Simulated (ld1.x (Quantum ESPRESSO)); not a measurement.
# Potentials for No that differ in a few settings

One potential is built and tested. Then a few of its settings are changed, to learn what that costs or gains.

Method: ld1.x (Quantum ESPRESSO) 7.5, LDA (PZ), fully relativistic.

2 further runs of the same task are left out: 2 that didn't finish.

## Step 1: The atom and the settings

Typed settings, in words:

| Property | Result |
| --- | --- |
| element | nobelium (No, Z = 102) |
| type | ultrasoft |
| frozen core | [Xe] 4f14 5d10 |
| valence charge | 24 |
| reference configuration | 5f14 6s2 6p6 6d0 7s0.5 7p0 (charge +1.5) |
| partial waves | 6s (bound): rcut 1.65, rcutus 2.30 bohr; 7s (bound): rcut 1.65, rcutus 2.30 bohr; 6p (bound): rcut 2.00, rcutus 2.55 bohr; 7p (bound, empty): rcut 2.00, rcutus 2.55 bohr; 6d (bound, empty): rcut 2.05, rcutus 2.50 bohr; 6d channel at 0.3 Ry: rcut 2.05, rcutus 2.50 bohr; 5f (bound): rcut 0.95, rcutus 1.10 bohr; 5f channel at 2.3 Ry: rcut 0.95, rcutus 1.10 bohr |
| local potential | all-electron potential smoothed inside 1.45 bohr (lloc = -2) |
| core correction | not asked for |
| augmentation charge | PSQ, inside the norm-conserving radii |

The nodes and maxima of the atom's own shells, from an earlier all-electron run, set the scale for the radii.

All-electron outer shells of the reference configuration (LDA (PZ), scalar-relativistic, ld1.x):

```tsv
shell	level (eV)	outermost node (bohr)	outermost maximum (bohr)
5p	-313.35	0.35	0.59
5d	-157.57	0.36	0.65
6s	-75.46	0.64	1.09
6p	-36.94	0.73	1.35
5f	-17.02	0.36	0.79
7s	-13.22	1.44	2.82
6d	-9.66	0.88	2.14
7p	-7.72	1.89	3.96
```

## Step 2: Generation of the first potential

File No.in:

```
 &input
   title='No', zed=102., rel=2, dft='PZ', iswitch=3,
   config='[Rn] 5f14 6d0 7s0.5 7p0', rel_dist='average',
   nld=7, rlderiv=2.75, eminld=-8.0, emaxld=5.0, deld=0.04
 /
 &inputp
   pseudotype=3, tm=.true., lloc=-2, rcloc=1.45,
   nlcc=.false.,
   which_augfun='PSQ', rmatch_augfun_nc=.true.,
   file_pseudopw='No.UPF', file_wfcaegen='ae.wfc', file_wfcncgen='nc.wfc', file_beta='beta', file_chi='chi', file_wfcusgen='us.wfc'
 /
8
6S  1  0   2.00   0.00  1.65  2.30  0.0
7S  2  0   0.50   0.00  1.65  2.30  0.0
6P  2  1   6.00   0.00  2.00  2.55  0.0
7P  3  1   0.00   0.00  2.00  2.55  0.0
6D  3  2   0.00   0.00  2.05  2.50  0.0
6D  3  2   0.00   0.30  2.05  2.50  0.0
5F  4  3  14.00   0.00  0.95  1.10  0.0
5F  4  3   0.00   2.30  0.95  1.10  0.0
 &test
   configts(1)='5f14 6s2 6p6 6d0 7s0.5 7p0'
 /
```

Run with:

```console
$ ld1.x < No.in > No.out
```

What the program wrote to No.out (without the banner and most projector matrices):

```text
     Program LD1 v.7.5
     --------------------------- All-electron run ----------------------------

     No
     dirac relativistic calculation

     atomic number is102.00
     dft =PZ   lsd =0 sic =0 latt =0  beta=0.20 tr2=1.0E-14
     Exchange-correlation= PZ
                           (   1   1   0   0   0   0   0)
     mesh =1299 r(mesh) =  99.48702 a.u. xmin = -7.00 dx = 0.01250
     1 Ry =  13.60569312 eV, c = 137.03599908

     n l j   nl                  e(Ry)          e(Ha)          e(eV)
     Spin orbit split results
     1 0 0.5 1S 1( 2.00)    -11017.5987     -5508.7993   -149902.0667
     2 0 0.5 2S 1( 2.00)     -2143.8040     -1071.9020    -29167.9387
     2 1 0.5 2P 1( 2.00)     -2072.7273     -1036.3637    -28200.8920
     2 1 1.5 2P 1( 4.00)     -1595.4991      -797.7495    -21707.8706
     3 0 0.5 3S 1( 2.00)      -558.4650      -279.2325     -7598.3030
     3 1 0.5 3P 1( 2.00)      -526.4080      -263.2040     -7162.1457
     3 1 1.5 3P 1( 4.00)      -413.4897      -206.7449     -5625.8144
     4 0 0.5 4S 1( 2.00)      -150.7177       -75.3589     -2050.6194
     4 1 0.5 4P 1( 2.00)      -135.9120       -67.9560     -1849.1769
     4 1 1.5 4P 1( 4.00)      -104.9666       -52.4833     -1428.1436
     3 2 1.5 3D 1( 4.00)      -365.3355      -182.6677     -4970.6422
     3 2 2.5 3D 1( 6.00)      -344.0298      -172.0149     -4680.7638
     5 0 0.5 5S 1( 2.00)       -35.4503       -17.7252      -482.3262
     5 1 0.5 5P 1( 2.00)       -29.2826       -14.6413      -398.4100
     5 1 1.5 5P 1( 4.00)       -21.0808       -10.5404      -286.8185
     4 2 1.5 4D 1( 4.00)       -82.2708       -41.1354     -1119.3511
     4 2 2.5 4D 1( 6.00)       -76.8576       -38.4288     -1045.7009
     6 0 0.5 6S 1( 2.00)        -5.5112        -2.7556       -74.9839
     5 2 1.5 5D 1( 4.00)       -12.2412        -6.1206      -166.5497
     5 2 2.5 5D 1( 6.00)       -11.0426        -5.5213      -150.2420
     4 3 2.5 4F 1( 6.00)       -46.9172       -23.4586      -638.3414
     4 3 3.5 4F 1( 8.00)       -45.3953       -22.6976      -617.6345
     6 1 0.5 6P 1( 2.00)        -3.6774        -1.8387       -50.0339
     6 1 1.5 6P 1( 4.00)        -2.4519        -1.2260       -33.3600
     5 3 2.5 5F 1( 6.00)        -1.3320        -0.6660       -18.1230
     5 3 3.5 5F 1( 8.00)        -1.1597        -0.5799       -15.7791
     6 2 1.5 6D 1( 0.00)        -0.7468        -0.3734       -10.1602
     6 2 2.5 6D 1( 0.00)        -0.6922        -0.3461        -9.4174
     7 0 0.5 7S 1( 0.50)        -0.9729        -0.4864       -13.2369
     7 1 0.5 7P 1( 0.00)        -0.6612        -0.3306        -8.9966
     7 1 1.5 7P 1( 0.00)        -0.5420        -0.2710        -7.3739
     Averaged results
     1 0     1S 1( 2.00)    -11017.5987     -5508.7993   -149902.0667
     2 0     2S 1( 2.00)     -2143.8040     -1071.9020    -29167.9387
     2 1     2P 1( 6.00)     -1754.5751      -877.2876    -23872.2110
     3 0     3S 1( 2.00)      -558.4650      -279.2325     -7598.3030
     3 1     3P 1( 6.00)      -451.1292      -225.5646     -6137.9248
     4 0     4S 1( 2.00)      -150.7177       -75.3589     -2050.6194
     4 1     4P 1( 6.00)      -115.2817       -57.6409     -1568.4881
     3 2     3D 1(10.00)      -352.5521      -176.2760     -4796.7152
     5 0     5S 1( 2.00)       -35.4503       -17.7252      -482.3262
     5 1     5P 1( 6.00)       -23.8147       -11.9074      -324.0157
     4 2     4D 1(10.00)       -79.0229       -39.5114     -1075.1610
     6 0     6S 1( 2.00)        -5.5112        -2.7556       -74.9839
     5 2     5D 1(10.00)       -11.5220        -5.7610      -156.7651
     4 3     4F 1(14.00)       -46.0476       -23.0238      -626.5089
     6 1     6P 1( 6.00)        -2.8604        -1.4302       -38.9180
     5 3     5F 1(14.00)        -1.2336        -0.6168       -16.7836
     6 2     6D 1( 0.00)        -0.7140        -0.3570        -9.7145
     7 0     7S 1( 0.50)        -0.9729        -0.4864       -13.2369
     7 1     7P 1( 0.00)        -0.5817        -0.2909        -7.9148

     final scf error:  3.0E-15 reached in  29 iterations

     Etot =  -73587.352305 Ry,  -36793.676153 Ha,-1001206.933202 eV

     Ekin =   96980.815549 Ry,   48490.407775 Ha, 1319491.215183 eV
     Encl = -196393.067331 Ry,  -98196.533665 Ha,-2672063.805588 eV
     Eh   =   26956.669480 Ry,   13478.334740 Ha,  366764.172562 eV
     Exc  =   -1131.770004 Ry,    -565.885002 Ha,  -15398.515359 eV

     normalization and overlap integrals

     s(1S/1S) =  1.000000  <r> =   0.0116  <r2> =    0.0002  r(max) =   0.0066
     s(2S/2S) =  1.000000  <r> =   0.0477  <r2> =    0.0028  r(max) =   0.0408
     s(2P/2P) =  1.000000  <r> =   0.0380  <r2> =    0.0019  r(max) =   0.0291
     s(2P/2P) =  1.000000  <r> =   0.0497  <r2> =    0.0030  r(max) =   0.0388
     s(3S/3S) =  1.000000  <r> =   0.1251  <r2> =    0.0181  r(max) =   0.1165
     s(3P/3P) =  1.000000  <r> =   0.1169  <r2> =    0.0161  r(max) =   0.1081
     s(3P/3P) =  1.000000  <r> =   0.1378  <r2> =    0.0221  r(max) =   0.1271
     s(4S/4S) =  1.000000  <r> =   0.2697  <r2> =    0.0823  r(max) =   0.2592
     s(4P/4P) =  1.000000  <r> =   0.2666  <r2> =    0.0811  r(max) =   0.2528
     s(4P/4P) =  1.000000  <r> =   0.3063  <r2> =    0.1066  r(max) =   0.2938
     s(3D/3D) =  1.000000  <r> =   0.1180  <r2> =    0.0164  r(max) =   0.0978
     s(3D/3D) =  1.000000  <r> =   0.1240  <r2> =    0.0179  r(max) =   0.1028
     s(5S/5S) =  1.000000  <r> =   0.5450  <r2> =    0.3325  r(max) =   0.5221
     s(5P/5P) =  1.000000  <r> =   0.5605  <r2> =    0.3533  r(max) =   0.5353
     s(5P/5P) =  1.000000  <r> =   0.6438  <r2> =    0.4658  r(max) =   0.6065
     s(4D/4D) =  1.000000  <r> =   0.2993  <r2> =    0.1032  r(max) =   0.2794
     s(4D/4D) =  1.000000  <r> =   0.3105  <r2> =    0.1108  r(max) =   0.2901
     s(6S/6S) =  1.000000  <r> =   1.2064  <r2> =    1.6294  r(max) =   1.0915
     s(5D/5D) =  1.000000  <r> =   0.7007  <r2> =    0.5581  r(max) =   0.6457
     s(5D/5D) =  1.000000  <r> =   0.7290  <r2> =    0.6043  r(max) =   0.6620
     s(4F/4F) =  1.000000  <r> =   0.2922  <r2> =    0.0991  r(max) =   0.2405
     s(4F/4F) =  1.000000  <r> =   0.2975  <r2> =    0.1026  r(max) =   0.2435
     s(6P/6P) =  1.000000  <r> =   1.3458  <r2> =    2.0436  r(max) =   1.1913
     s(6P/6P) =  1.000000  <r> =   1.6428  <r2> =    3.0541  r(max) =   1.4191
     s(5F/5F) =  1.000000  <r> =   1.0342  <r2> =    1.3234  r(max) =   0.7788
     s(5F/5F) =  1.000000  <r> =   1.0781  <r2> =    1.4525  r(max) =   0.7985
     s(6D/6D) =  1.000000  <r> =   2.6719  <r2> =    8.4006  r(max) =   2.0648
     s(6D/6D) =  1.000000  <r> =   2.8495  <r2> =    9.5366  r(max) =   2.1980
     s(7S/7S) =  1.000000  <r> =   3.2321  <r2> =   11.6922  r(max) =   2.8577
     s(7P/7P) =  1.000000  <r> =   3.9387  <r2> =   17.4153  r(max) =   3.4471
     s(7P/7P) =  1.000000  <r> =   4.6166  <r2> =   23.8641  r(max) =   4.1063

     ------------------------ End of All-electron run ------------------------

     --------------------- Generating US pseudopotential ---------------------

      Generating local potential from pseudized AE potential:
      Matching radius rcloc =   1.4500
      Enforcing V''(0)=0 (lloc=-2)

      Local pseudo, rcloc= 1.455 Estimated cut-off energy=    15.37 Ry

     Fully relativistic calculation: |psi|^2

     Wfc 6S LC norm =  0.99956173 SC norm =  0.00043824 missing  0.00000003

     Wfc 7S LC norm =  0.99994325 SC norm =  0.00005384 missing  0.00000291

     Wfc 6P LC norm =  0.99965177 SC norm =  0.00034817 missing  0.00000006

     Wfc 6P LC norm =  0.99977100 SC norm =  0.00022828 missing  0.00000072

     Wfc 7P LC norm =  0.99996199 SC norm =  0.00003752 missing  0.00000049

     Wfc 7P LC norm =  0.99997027 SC norm =  0.00002617 missing  0.00000356

     Wfc 6D LC norm =  0.99992162 SC norm =  0.00007828 missing  0.00000010

     Wfc 6D LC norm =  0.99993282 SC norm =  0.00006107 missing  0.00000610

     Wfc 5F LC norm =  0.99941573 SC norm =  0.00058427 missing  0.00000000

     Wfc 5F LC norm =  0.99945142 SC norm =  0.00054823 missing  0.00000035
      Wfc-us  6S rcutus= 2.282  Estimated cut-off energy=    11.14 Ry
      Wfc-us  7S rcutus= 2.282  Estimated cut-off energy=    22.66 Ry
      Wfc-us  6P rcutus= 2.522  Estimated cut-off energy=    13.95 Ry
      Wfc-us  6P rcutus= 2.522  Estimated cut-off energy=    13.38 Ry
      Wfc-us  7P rcutus= 2.522  Estimated cut-off energy=    26.16 Ry
      Wfc-us  7P rcutus= 2.522  Estimated cut-off energy=    24.73 Ry
      Wfc-us  6D rcutus= 2.522  Estimated cut-off energy=    17.80 Ry
      Wfc-us  6D rcutus= 2.522  Estimated cut-off energy=    17.67 Ry
      Wfc-us  6D rcutus= 2.522  Estimated cut-off energy=    22.34 Ry
      Wfc-us  6D rcutus= 2.522  Estimated cut-off energy=    21.11 Ry
      Wfc-us  5F rcutus= 1.105  Estimated cut-off energy=   128.59 Ry
      Wfc-us  5F rcutus= 1.105  Estimated cut-off energy=   128.25 Ry
      Wfc-us  5F rcutus= 1.105  Estimated cut-off energy=   151.60 Ry
      Wfc-us  5F rcutus= 1.105  Estimated cut-off energy=   147.66 Ry

     Q pseudized with Bessel functions
     Expected ecutrho=     713.9241 due to l1=  3   l2=  3

     ------------------- End of pseudopotential generation -------------------

     [... the all-electron block is printed once more ...]


     Computing logarithmic derivative in   2.73545
     Computing logarithmic derivative in   2.73545
     Computing the partial wave expansion
     R is outside the sphere for l=    0 j= 0.50
     R is outside the sphere for l=    0 j= 0.50
     R is outside the sphere for l=    1 j= 0.50
     R is outside the sphere for l=    1 j= 0.50
     R is outside the sphere for l=    1 j= 1.50
     R is outside the sphere for l=    1 j= 1.50
     R is outside the sphere for l=    2 j= 1.50
     R is outside the sphere for l=    2 j= 1.50
     R is outside the sphere for l=    2 j= 2.50
     R is outside the sphere for l=    2 j= 2.50
     R is outside the sphere for l=    3 j= 2.50
     R is outside the sphere for l=    3 j= 2.50
     R is outside the sphere for l=    3 j= 3.50
     R is outside the sphere for l=    3 j= 3.50

     ---------------------- Testing the pseudopotential ----------------------

     No
     dirac relativistic calculation

     atomic number is102.00   valence charge is 24.00
     dft =PZ   lsd =0 sic =0 latt =0  beta=0.20 tr2=1.0E-14
     mesh =1299 r(mesh) =  99.48702 xmin = -7.00 dx = 0.01250

     n l  j  nl             e AE (Ry)       e PS (Ry)    De AE-PS (Ry)
     4 3 2.5 5F   1( 6.00)       -1.33201       -1.33200       -0.00001
     4 3 3.5 5F   1( 8.00)       -1.15974       -1.15976        0.00001
     1 0 0.5 6S   1( 2.00)       -5.51121       -5.51121       -0.00000
     2 1 0.5 6P   1( 2.00)       -3.67742       -3.67742       -0.00000
     2 1 1.5 6P   1( 4.00)       -2.45191       -2.45191        0.00000
     3 2 1.5 6D   1( 0.00)       -0.74676       -0.74676       -0.00000
     3 2 2.5 6D   1( 0.00)       -0.69216       -0.69217        0.00000
     2 0 0.5 7S   1( 0.50)       -0.97290       -0.97290        0.00000
     3 1 0.5 7P   1( 0.00)       -0.66123       -0.66123       -0.00000
     3 1 1.5 7P   1( 0.00)       -0.54197       -0.54197       -0.00000

     eps = 4.0E-17  iter =  6

     Etot =  -73587.352305 Ry,  -36793.676153 Ha,-1001206.933202 eV
     Etotps =  -412.186865 Ry,    -206.093433 Ha,   -5608.087995 eV

     Ekin =     229.734328 Ry,     114.867164 Ha,    3125.694764 eV
     Encl =    -915.318649 Ry,    -457.659325 Ha,  -12453.544651 eV
     Ehrt =     377.562162 Ry,     188.781081 Ha,    5136.994906 eV
     Ecxc =     -35.938780 Ry,     -17.969390 Ha,    -488.972018 eV
     Epseu=     -68.225925 Ry,     -34.112962 Ha,    -928.260996 eV

     ---------------------- End of pseudopotential test ----------------------
```

Wall time 3 s (1 thread, shared host). (Generation and the later configuration tests together.)

## Step 3: Transferability test

File No.test.in:

```
 &input
   title='No', zed=102., rel=2, dft='PZ', iswitch=2,
   config='[Rn] 5f14 6d0 7s0.5 7p0', rel_dist='average'
 /
 &test
   file_pseudo='No.UPF', nconf=8,
   configts(1)='5f14 6s2 6p6 6d0 7s0.5 7p0',
   configts(2)='5f14 6s2 6p6 6d0 7s2 7p0',
   configts(3)='5f14 6s2 6p6 6d0 7s1 7p0',
   configts(4)='5f14 6s2 6p6 6d0 7s0 7p0',
   configts(5)='5f14 6s2 6p6 6d0 7s0 7p2',
   configts(6)='5f14 6s2 6p6 6d0 7s0 7p1',
   configts(7)='5f13 6s2 6p6 6d1 7s1 7p0',
   configts(8)='5f13 6s2 6p6 6d0 7s0 7p0'
 /
```

Run with:

```console
$ ld1.x < No.test.in > No.test.out
```

No.test.out, the pseudopotential blocks:

```text
     ---------------------- Testing the pseudopotential ----------------------

     No
     dirac relativistic calculation

     atomic number is102.00   valence charge is 24.00
     dft =PZ   lsd =0 sic =0 latt =0  beta=0.20 tr2=1.0E-14
     mesh =1299 r(mesh) =  99.48702 xmin = -7.00 dx = 0.01250

     n l  j  nl             e AE (Ry)       e PS (Ry)    De AE-PS (Ry)
     4 3 2.5 5F   1( 6.00)       -1.33201       -1.33200       -0.00001
     4 3 3.5 5F   1( 8.00)       -1.15974       -1.15976        0.00001
     1 0 0.5 6S   1( 2.00)       -5.51121       -5.51121       -0.00000
     2 1 0.5 6P   1( 2.00)       -3.67742       -3.67742       -0.00000
     2 1 1.5 6P   1( 4.00)       -2.45191       -2.45191        0.00000
     3 2 1.5 6D   1( 0.00)       -0.74676       -0.74676       -0.00000
     3 2 2.5 6D   1( 0.00)       -0.69216       -0.69217        0.00000
     2 0 0.5 7S   1( 0.50)       -0.97290       -0.97290        0.00000
     3 1 0.5 7P   1( 0.00)       -0.66123       -0.66123       -0.00000
     3 1 1.5 7P   1( 0.00)       -0.54197       -0.54197       -0.00000

     eps = 3.1E-17  iter =  6

     Etot =  -73587.352305 Ry,  -36793.676153 Ha,-1001206.933200 eV
     Etotps =  -412.186865 Ry,    -206.093432 Ha,   -5608.087994 eV

     Ekin =     229.734328 Ry,     114.867164 Ha,    3125.694764 eV
     Encl =    -915.318649 Ry,    -457.659325 Ha,  -12453.544651 eV
     Ehrt =     377.562162 Ry,     188.781081 Ha,    5136.994906 eV
     Ecxc =     -35.938780 Ry,     -17.969390 Ha,    -488.972018 eV
     Epseu=     -68.225925 Ry,     -34.112962 Ha,    -928.260996 eV

     ---------------------- End of pseudopotential test ----------------------

     ---------------------- Testing the pseudopotential ----------------------

     No
     [...]
     n l  j  nl             e AE (Ry)       e PS (Ry)    De AE-PS (Ry)
     4 3 2.5 5F   1( 6.00)       -0.52152       -0.52074       -0.00079
     4 3 3.5 5F   1( 8.00)       -0.34984       -0.34876       -0.00108
     1 0 0.5 6S   1( 2.00)       -4.69565       -4.69533       -0.00031
     2 1 0.5 6P   1( 2.00)       -2.86216       -2.86242        0.00027
     2 1 1.5 6P   1( 4.00)       -1.64281       -1.64243       -0.00039
     3 2 1.5 6D   1( 0.00)       -0.05089       -0.05090        0.00001
     3 2 2.5 6D   1( 0.00)       -0.02349       -0.02350        0.00000
     2 0 0.5 7S   1( 2.00)       -0.32123       -0.32126        0.00002
     3 1 0.5 7P   1( 0.00)       -0.10151       -0.10113       -0.00038
     3 1 1.5 7P   1( 0.00)       -0.05197       -0.05143       -0.00054

     eps = 4.2E-15  iter = 16

     Etot =  -73588.310320 Ry,  -36794.155160 Ha,-1001219.967648 eV
     Etotps =  -413.144909 Ry,    -206.572454 Ha,   -5621.122842 eV
     dEtot_ae =      -0.958014 Ry
     dEtot_ps =      -0.958044 Ry,   Delta E=       0.000029 Ry

     [...]
     ---------------------- End of pseudopotential test ----------------------

     ---------------------- Testing the pseudopotential ----------------------

     No
     [...]
     n l  j  nl             e AE (Ry)       e PS (Ry)    De AE-PS (Ry)
     4 3 2.5 5F   1( 6.00)       -1.04200       -1.04172       -0.00028
     4 3 3.5 5F   1( 8.00)       -0.86998       -0.86958       -0.00040
     1 0 0.5 6S   1( 2.00)       -5.21917       -5.21908       -0.00009
     2 1 0.5 6P   1( 2.00)       -3.38567       -3.38580        0.00013
     2 1 1.5 6P   1( 4.00)       -2.16309       -2.16296       -0.00013
     3 2 1.5 6D   1( 0.00)       -0.49570       -0.49570        0.00000
     3 2 2.5 6D   1( 0.00)       -0.44887       -0.44886       -0.00000
     2 0 0.5 7S   1( 1.00)       -0.74529       -0.74530        0.00001
     3 1 0.5 7P   1( 0.00)       -0.46348       -0.46318       -0.00031
     3 1 1.5 7P   1( 0.00)       -0.36741       -0.36685       -0.00056

     eps = 9.5E-15  iter = 11

     Etot =  -73587.781605 Ry,  -36793.890803 Ha,-1001212.774122 eV
     Etotps =  -412.616184 Ry,    -206.308092 Ha,   -5613.929175 eV
     dEtot_ae =      -0.429300 Ry
     dEtot_ps =      -0.429319 Ry,   Delta E=       0.000019 Ry

     [...]
     ---------------------- End of pseudopotential test ----------------------

     ---------------------- Testing the pseudopotential ----------------------

     No
     [...]
     n l  j  nl             e AE (Ry)       e PS (Ry)    De AE-PS (Ry)
     4 3 2.5 5F   1( 6.00)       -1.63783       -1.63814        0.00031
     4 3 3.5 5F   1( 8.00)       -1.46524       -1.46573        0.00049
     1 0 0.5 6S   1( 2.00)       -5.81954       -5.81959        0.00005
     2 1 0.5 6P   1( 2.00)       -3.98525       -3.98505       -0.00020
     2 1 1.5 6P   1( 4.00)       -2.75572       -2.75584        0.00012
     3 2 1.5 6D   1( 0.00)       -1.00755       -1.00754       -0.00001
     3 2 2.5 6D   1( 0.00)       -0.94439       -0.94440        0.00001
     2 0 0.5 7S   1( 0.00)       -1.19858       -1.19856       -0.00002
     3 1 0.5 7P   1( 0.00)       -0.85126       -0.85189        0.00063
     3 1 1.5 7P   1( 0.00)       -0.70370       -0.70500        0.00130

     eps = 9.7E-16  iter = 10

     Etot =  -73586.808783 Ry,  -36793.404392 Ha,-1001199.538208 eV
     Etotps =  -411.643352 Ry,    -205.821676 Ha,   -5600.693119 eV
     dEtot_ae =       0.543522 Ry
     dEtot_ps =       0.543513 Ry,   Delta E=       0.000009 Ry

     [...]
     ---------------------- End of pseudopotential test ----------------------
```

4 tests gave no usable energy difference (5f14 6s2 6p6 6d0 7s0 7p2; 5f14 6s2 6p6 6d0 7s0 7p1; 5f13 6s2 6p6 6d1 7s1 7p0; 5f13 6s2 6p6 6d0 7s0 7p0); the test run stopped with "negative rho".

Energies count from the reference configuration 5f14 6s2 6p6 6d0 7s0.5 7p0; the error is all-electron less pseudo.

```csv
valence configuration,charge,ΔE all-electron (eV),error AE − PS (meV)
5f14 6s2 6p6 6d0 7s2 7p0,0,-13.034,+0.4
5f14 6s2 6p6 6d0 7s1 7p0,+1,-5.841,+0.3
5f14 6s2 6p6 6d0 7s0 7p0,+2,7.395,+0.1
```

(Continued in part 2 of 2.)
